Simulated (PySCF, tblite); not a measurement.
# C₂H₉GaN₂Si: geometry, infrared bands and NMR shifts

What infrared bands and NMR shifts should C₂H₉GaN₂Si (`N[CH2][GaH2-][N+]#C[SiH3]`) show?

The runs use tblite 0.8.0 and PySCF 2.14.0, with density-fitted response routines of our own; the level of theory stands in each step. All values are computed, except where a source is named. Atoms are numbered from 0 throughout.

## 1. Starting geometry

15 atoms, charge 0, multiplicity 1; geometry from: force field or distance geometry start.

Bonds of the start (Å): N0–C1 1.44, C1–Ga2 2.03, Ga2–N3 1.88, N3–C4 1.16, C4–Si5 1.82, N0–H6 1.04, N0–H7 1.03, C1–H8 1.14, C1–H9 1.08, Ga2–H10 1.61, Ga2–H11 1.61, Si5–H12 1.49, Si5–H13 1.47, Si5–H14 1.48.

## 2. Relaxing the molecule with GFN2-xTB

Job settings and geometry (Å):

```
{"job": {"kind": "relax", "xc": "GFN2-xTB", "basis": "xTB"}, "charge": 0, "multiplicity": 1}
N     -3.278800    -0.161100     0.238800
C     -2.132100     0.515900    -0.320900
Ga    -0.800800    -0.963400    -0.719900
N      0.943200    -0.311400    -0.473300
C      2.013500     0.084700    -0.283500
Si     3.700300     0.737200    -0.048800
H     -3.846600    -0.665400    -0.468800
H     -3.019700    -0.735800     1.050400
H     -1.659500     1.098500     0.533000
H     -2.338000     1.142000    -1.170500
H     -1.127000    -2.157300     0.311000
H     -0.931900    -1.428800    -2.251800
H      4.358100     0.086900     1.120400
H      4.446900     0.577500    -1.300700
H      3.667900     2.188600     0.256900
```

Launch:

```bash
OMP_NUM_THREADS=1 python probes_run.py task.json out
```

This one command runs all jobs of the session in turn.

Standard output:

```text
step      E/eV     max force
  0    -477.35561    2.052
  1    -477.51050    1.104
  2    -477.60167    1.850
  3    -477.63209    2.435
  4    -477.68678    0.654
  5    -477.71103    0.483
  6    -477.73309    0.624
  7    -477.75515    0.438
  8    -477.77377    0.351
  9    -477.78849    0.313
 10    -477.79656    0.179
 11    -477.80055    0.169
 12    -477.80414    0.193
 13    -477.80837    0.148
 14    -477.81173    0.137
 15    -477.81384    0.107
 16    -477.81532    0.089
 17    -477.81666    0.092
 18    -477.81805    0.101
 19    -477.81951    0.135
 20    -477.82100    0.145
 21    -477.82232    0.110
 22    -477.82329    0.071
 23    -477.82402    0.062
 24    -477.82477    0.065
 25    -477.82562    0.102
 26    -477.82640    0.091
 27    -477.82697    0.065
 28    -477.82740    0.050
 29    -477.82784    0.064
 30    -477.82835    0.079
 31    -477.82888    0.083
 32    -477.82940    0.093
 33    -477.82993    0.078
 34    -477.83051    0.069
 35    -477.83103    0.056
 36    -477.83140    0.054
 37    -477.83169    0.060
 38    -477.83198    0.057
 39    -477.83231    0.058
 40    -477.83265    0.047
 41    -477.83299    0.044
 42    -477.83330    0.047
 43    -477.83357    0.042
 44    -477.83379    0.037
 45    -477.83395    0.030
 46    -477.83412    0.036
 47    -477.83431    0.042
 48    -477.83452    0.049
 49    -477.83471    0.044
 50    -477.83490    0.042
 51    -477.83510    0.045
 52    -477.83538    0.058
 53    -477.83574    0.081
 54    -477.83613    0.075
 55    -477.83644    0.039
 56    -477.83666    0.042
 57    -477.83687    0.045
 58    -477.83724    0.082
 59    -477.83787    0.108
 60    -477.83873    0.102
 61    -477.83954    0.076
 62    -477.84009    0.061
 63    -477.84050    0.053
 64    -477.84093    0.065
 65    -477.84141    0.056
 66    -477.84178    0.057
 67    -477.84201    0.065
 68    -477.84230    0.057
 69    -477.84269    0.048
 70    -477.84327    0.033
 71    -477.84352    0.033
 72    -477.84371    0.032
 73    -477.84385    0.034
 74    -477.84410    0.047
 75    -477.84441    0.054
 76    -477.84478    0.060
 77    -477.84523    0.064
 78    -477.84585    0.078
 79    -477.84652    0.081
 80    -477.84714    0.058
 81    -477.84757    0.037
 82    -477.84774    0.034
 83    -477.84785    0.027
 84    -477.84793    0.026
 85    -477.84820    0.043
 86    -477.84838    0.045
 87    -477.84859    0.037
 88    -477.84879    0.053
 89    -477.84904    0.054
 90    -477.84929    0.042
 91    -477.84951    0.039
 92    -477.84968    0.039
 93    -477.84987    0.036
 94    -477.85015    0.041
 95    -477.85048    0.050
 96    -477.85072    0.032
 97    -477.85081    0.018
 98    -477.85085    0.015
 99    -477.85089    0.019
100    -477.85096    0.025
101    -477.85105    0.022
102    -477.85112    0.019
103    -477.85117    0.020
104    -477.85122    0.020
105    -477.85128    0.018
106    -477.85135    0.030
107    -477.85145    0.050
108    -477.85159    0.033
109    -477.85181    0.046
110    -477.85209    0.039
111    -477.85229    0.039
112    -477.85241    0.037
113    -477.85248    0.034
114    -477.85257    0.031
115    -477.85272    0.029
116    -477.85291    0.030
117    -477.85309    0.023
118    -477.85318    0.019
119    -477.85323    0.016
120    -477.85326    0.015
121    -477.85332    0.017
122    -477.85340    0.020
123    -477.85347    0.021
124    -477.85353    0.017
125    -477.85359    0.019
126    -477.85365    0.022
127    -477.85373    0.021
128    -477.85382    0.022
129    -477.85391    0.026
130    -477.85401    0.023
131    -477.85416    0.024
132    -477.85432    0.031
133    -477.85445    0.023
134    -477.85454    0.024
135    -477.85459    0.016
136    -477.85463    0.015
137    -477.85467    0.018
138    -477.85471    0.025
139    -477.85477    0.025
140    -477.85483    0.018
141    -477.85487    0.014
142    -477.85490    0.011
143    -477.85492    0.016
144    -477.85494    0.014
145    -477.85497    0.013
146    -477.85500    0.013
147    -477.85503    0.017
148    -477.85508    0.020
149    -477.85514    0.022
150    -477.85519    0.018
151    -477.85523    0.020
152    -477.85525    0.014
153    -477.85526    0.009
```

Step by step: (not every step is listed)

| step | energy from step 0 (eV) | largest force (eV/Å) |
| --- | --- | --- |
| 0 | 0.0000 | 2.0523 |
| 1 | -0.1549 | 1.1041 |
| 2 | -0.2461 | 1.8497 |
| 3 | -0.2765 | 2.4351 |
| 4 | -0.3312 | 0.6541 |
| 5 | -0.3554 | 0.4827 |
| 6 | -0.3775 | 0.6242 |
| 7 | -0.3995 | 0.4377 |
| 8 | -0.4182 | 0.3505 |
| 22 | -0.4677 | 0.0709 |
| 36 | -0.4758 | 0.0545 |
| 50 | -0.4793 | 0.0420 |
| 64 | -0.4853 | 0.0653 |
| 78 | -0.4902 | 0.0777 |
| 92 | -0.4941 | 0.0395 |
| 106 | -0.4957 | 0.0301 |
| 120 | -0.4976 | 0.0151 |
| 134 | -0.4989 | 0.0240 |
| 148 | -0.4995 | 0.0201 |
| 149 | -0.4995 | 0.0219 |
| 150 | -0.4996 | 0.0178 |
| 151 | -0.4996 | 0.0201 |
| 152 | -0.4996 | 0.0136 |
| 153 | -0.4996 | 0.0093 |

Close pairs (by a distance rule), those that changed most:

| bond | before (Å) | after (Å) | change (Å) |
| --- | --- | --- | --- |
| Ga2–H10 | 1.611 | 1.540 | -0.070 |
| Ga2–H11 | 1.606 | 1.540 | -0.066 |
| Ga2–N3 | 1.878 | 1.935 | +0.057 |
| C4–Si5 | 1.824 | 1.873 | +0.049 |
| C1–H8 | 1.137 | 1.100 | -0.037 |
| Si5–H12 | 1.491 | 1.459 | -0.032 |
| C1–H9 | 1.075 | 1.100 | +0.025 |
| N0–C1 | 1.444 | 1.469 | +0.024 |

The next job starts from the end point, and lists it.

## 3. Harmonic vibrations with GFN2-xTB

Job settings and geometry (Å):

```
{"job": {"kind": "ir", "xc": "GFN2-xTB", "basis": "xTB"}, "charge": 0, "multiplicity": 1}
N     -3.250303     0.202978     0.066792
C     -1.800306     0.421152    -0.015857
Ga    -0.845644    -1.287001    -0.636314
N      1.016430    -0.764930    -0.578156
C      1.968666    -0.128560    -0.410728
Si     3.493781     0.920653    -0.127219
H     -3.622896    -0.066440    -0.841643
H     -3.460664    -0.544648     0.725020
H     -1.468091     0.758823     0.976929
H     -1.640450     1.267750    -0.699619
H     -0.838602    -2.484425     0.332691
H     -0.988232    -1.691739    -2.115296
H      4.139124     0.322734     1.036643
H      4.270297     0.800320    -1.356787
H      3.022476     2.281322     0.115976
```

Standard output:

```text
mode    cm-1     km/mol
  1     -18.0      0.01
  2      25.4      1.53
  3      36.9      0.27
  4      63.2      0.08
  5      84.1      0.42
  6     158.3      4.12
  7     212.3      4.86
  8     224.6      2.36
  9     244.6     62.45
 10     265.5      9.99
 11     359.1     11.90
 12     450.1     35.13
 13     480.3     30.24
 14     520.2     85.25
 15     544.2     70.18
 16     560.4    252.64
 17     640.2     18.07
 18     652.4    121.14
 19     733.6    360.78
 20     742.7    242.64
 21     755.8    567.64
 22     757.4    346.36
 23     914.8    825.03
 24     987.7      8.17
 25    1046.2     73.10
 26    1194.0    234.84
 27    1291.1      7.72
 28    1442.8     16.06
 29    1534.0     27.77
 30    1665.3     77.15
 31    1791.1    475.04
 32    2204.7    891.09
 33    2305.4    213.71
 34    2317.8    115.24
 35    2321.0    234.35
 36    2854.3     61.95
 37    2865.2     22.61
 38    3318.3      0.41
 39    3354.3      4.54
```

Hardware: 1 thread of Arm Neoverse N1, shared host.

The strongest bands and the atoms that carry them (share of the mass-weighted mode):

| cm⁻¹ | km/mol | atoms |
| --- | --- | --- |
| 560 | 252.6 | H10 37 %, H11 34 % |
| 734 | 360.8 | H10 42 %, H11 42 % |
| 743 | 242.6 | H12 47 %, H13 36 % |
| 756 | 567.6 | H12 34 %, H14 34 %, H13 18 % |
| 757 | 346.4 | H14 51 %, H13 34 % |
| 915 | 825.0 | H7 32 %, H6 31 %, N0 27 % |
| 1791 | 475.0 | H11 50 %, H10 48 % |
| 2205 | 891.1 | C4 57 %, N3 42 % |

## 4. Nuclear shieldings: PBE0/pcSseg-1

Same as in step 3 but for these lines:

```diff
@@ -1,2 +1,2 @@
-{"job": {"kind": "ir", "xc": "GFN2-xTB", "basis": "xTB"}, "charge": 0, "multiplicity": 1}
+{"job": {"kind": "nmr", "xc": "PBE0", "basis": "pcSseg-1"}, "charge": 0, "multiplicity": 1}
 N     -3.250303     0.202978     0.066792
```

With the program's defaults for keys left out, this is: GIAO PBE0/pcSseg-1 NMR shielding, non-relativistic, gas phase.

Standard output:

```text
coarse grid: 56680 points
cycle   1  E = -2404.4710252024  dE = -2.207e-01  |g| = 1.004e+00  |ddm| = 3.504e+00
cycle   2  E = -2404.1947340519  dE =  2.763e-01  |g| = 1.432e+00  |ddm| = 1.848e+00
cycle   3  E = -2404.5460507766  dE = -3.513e-01  |g| = 3.796e-01  |ddm| = 1.647e+00
cycle   4  E = -2404.5799712343  dE = -3.392e-02  |g| = 1.133e-01  |ddm| = 3.226e-01
cycle   5  E = -2404.5807056909  dE = -7.345e-04  |g| = 8.519e-02  |ddm| = 1.363e-01
cycle   6  E = -2404.5823726066  dE = -1.667e-03  |g| = 1.159e-02  |ddm| = 6.166e-02
cycle   7  E = -2404.5823968711  dE = -2.426e-05  |g| = 3.271e-03  |ddm| = 1.126e-02
cycle   8  E = -2404.5823996408  dE = -2.770e-06  |g| = 8.138e-04  |ddm| = 3.745e-03
final grid: 117968 points
cycle   9  E = -2404.5824065854  dE =  2.182e-07  |g| = 1.447e-03  |ddm| = 2.290e-03
cycle  10  E = -2404.5824049380  dE =  1.647e-06  |g| = 3.161e-03  |ddm| = 2.710e-03
cycle  11  E = -2404.5824070149  dE = -2.077e-06  |g| = 3.986e-04  |ddm| = 1.792e-03
cycle  12  E = -2404.5824070477  dE = -3.281e-08  |g| = 4.398e-05  |ddm| = 2.578e-04
cycle  13  E = -2404.5824070480  dE = -3.147e-10  |g| = 7.393e-06  |ddm| = 3.137e-05
converged SCF energy = -2404.5824070480

GIAO shielding tensors (ppm)
atom      isotropic    diamagn.    paramagn.     s11        s22        s33       span
  0 N      230.047     314.520     -84.473    192.542    241.454    256.146     63.603
  1 C      147.168     251.675    -104.506    109.330    143.324    188.852     79.522
  2 Ga    1562.548    2639.840   -1077.292   1497.110   1572.832   1617.702    120.593
  3 N      -35.571     337.352    -372.922   -216.491   -207.213    316.992    533.484
  4 C       46.325     269.896    -223.571    -53.948    -44.114    237.037    290.985
  5 Si     446.054     880.042    -433.988    442.426    444.029    451.708      9.282
  6 H       31.199      30.078       1.121     24.372     29.782     39.443     15.071
  7 H       31.205      30.628       0.577     24.359     29.864     39.391     15.032
  8 H       28.864      33.614      -4.750     23.975     29.454     33.163      9.189
  9 H       28.775      33.041      -4.266     23.912     29.353     33.061      9.149
 10 H       28.195      30.240      -2.046     21.868     23.941     38.776     16.908
 11 H       28.198      30.021      -1.824     21.875     23.877     38.841     16.966
 12 H       27.361      27.892      -0.530     23.871     25.915     32.299      8.428
 13 H       27.364      27.183       0.182     23.835     25.821     32.437      8.601
 14 H       27.252      29.152      -1.900     23.546     26.292     31.916      8.370
```

Run time: 67 s. Hardware: 1 thread of Arm Neoverse N1, shared host; peak memory 0.84 GiB.

The references, computed at this level on geometries of the same kind, shield at (ppm): ¹H TMS 31.72, ¹³C TMS 186.9, ²⁹Si TMS 349.2, ¹⁵N NH3 267.7. Their shielding less the atom's gives the shift. The references are single molecules in the gas phase, so shifts against H2O, NH3, PH3, H3PO4 or CFCl3 are not on the usual liquid scales and can be off by tens of ppm. Atoms listed in one row are averaged.

| atoms | environment | σ (ppm) | δ (ppm) |
| --- | --- | --- | --- |
| C4 | nitrilium-type carbon | 46.3 | 140.6 |
| C1 | sp3 CH2 bonded to Ga and N | 147.2 | 39.8 |
| H12, H13, H14 | hydrogen on a silicon bonded to C | 27.33 | 4.39 |
| H10, H11 | hydrogen on a Ga bonded to C, N | 28.20 | 3.52 |
| H8, H9 | hydrogen on an sp3 CH2 bonded to Ga and N | 28.82 | 2.90 |
| H6, H7 | hydrogen on an amine nitrogen | 31.20 | 0.52 |
| N3 | donor nitrogen of a Lewis adduct | -35.6 | 303.3 |
| N0 | amine nitrogen | 230.0 | 37.7 |
| Ga2 | Ga bonded to C, N, 2 H | 1563 | – |
| Si5 | silicon bonded to C, 3 H | 446.1 | -96.9 |

Charges from the same density, by scheme (e):

| atoms | Mulliken | IAO | Hirshfeld | ESP fit |
| --- | --- | --- | --- | --- |
| N0 | -0.46 | -0.55 | -0.24 | -0.91 |
| C1 | -0.39 | -0.42 | -0.15 | 0.02 |
| Ga2 | 0.52 | 0.34 | 0.23 | 0.31 |
| N3 | -0.37 | -0.10 | -0.07 | -0.07 |
| C4 | -0.01 | -0.07 | 0.05 | -0.02 |
| Si5 | 0.59 | 0.64 | 0.41 | 0.47 |

Mayer bond orders: N0–C1 0.95, C1–Ga2 0.80, Ga2–N3 0.32, N3–C4 2.68, C4–Si5 0.80.

Orbitals, density, ELF and potential are computed afterwards from the orbital file.

Frontier orbitals at PBE0/pcSseg-1, with the share of their density that lies nearest to each atom:

| orbital | energy (eV) | lies on |
| --- | --- | --- |
| HOMO | -5.26 | N0 41 %; C1 19 %; Ga2 11 % |
| LUMO | -1.74 | C4 36 %; N3 28 %; H14 9 % |

ELF in a plane through or near 7 of the atoms.

Ten even steps from ' ' (0.00) to '@' (1.00):
```
                                                        
                                                        
                                                        
            --++--                                      
          **@@@@@@==                    ::::            
        ..@@@@@@@@%%          ..::..  **@@%%**          
        ..%%@@@@@@**          ::++++::%%@@@@##..        
        ..**%%@@@@::          --**==**##%%%%==          
        ..  --==..++====..    ==::%%%%--::++..          
      ..--..####..@@****--....**%%##****##==..          
      ..==--....####..%%**++::--==##::--==::            
      ..--++--::%%==::%%==%%..----....  ..              
        ..::....==**####==@@..**++::..                  
                ..++**##%%##..--==....                  
                  ::--++**::....::::..                  
                              ..::..                    
                                                        
                                                        
                                                        
                                                        
```
The map spans 13.9 Å across and 9.3 Å up, centred on the molecule. Atoms in the plane (x, y in Å): N0 (3.2, 0.8), C1 (1.7, 0.8), Ga2 (1.1, -1.2), N3 (-0.9, -1.0), C4 (-1.9, -0.5), Si5 (-3.6, 0.3), H14 (-3.4, 1.7).

On the surface of density 0.002 e/bohr³ the electrostatic potential runs from -2.05 V near N0 to 2.47 V near Si5.

## 5. Outcome

```
                                                              quantity                       value
                             strongest single infrared mode (GFN2-xTB)       2205 cm⁻¹, 891 km/mol
                                          zero-point energy (GFN2-xTB)               59.9 kcal/mol
                                ¹³C shifts against TMS (PBE0/pcSseg-1)             140.6, 39.8 ppm
¹H shifts against TMS (PBE0/pcSseg-1, means over atoms taken as alike)  4.39, 3.52, 2.90, 0.52 ppm
                                ¹⁵N shifts against NH3 (PBE0/pcSseg-1)             303.3, 37.7 ppm
                               ²⁹Si shifts against TMS (PBE0/pcSseg-1)                   -96.9 ppm
                                      shieldings of Ga (PBE0/pcSseg-1)              Ga2 1562.5 ppm
                                 surface potential, least and greatest          -2.05 V and 2.47 V
```

In words: Relaxing lowered the energy by 0.500 eV in 153 steps; the close pair that moved most is Ga2–H10, from 1.611 to 1.540 Å. The lowest mode is slightly imaginary (18i cm⁻¹), a soft motion within the noise of the Hessian, so the minimum is not strictly shown. The strongest single mode, at 2205 cm⁻¹, moves mainly C4 and N3. GFN2-xTB is a fitted tight-binding method: band positions and strengths are rough. Its intensities can rank the bands wrongly. At PBE0/pcSseg-1: The widest tensor belongs to N3: span 533 ppm, with a paramagnetic part of -373 ppm. At PBE0/pcSseg-1, counted by nearest atom on the grid, the HOMO lies on N0 41 %; C1 19 %, the LUMO on C4 36 %; N3 28 %. Spin-orbit coupling is left out, which matters for shieldings and couplings at and beside the heavy atoms.
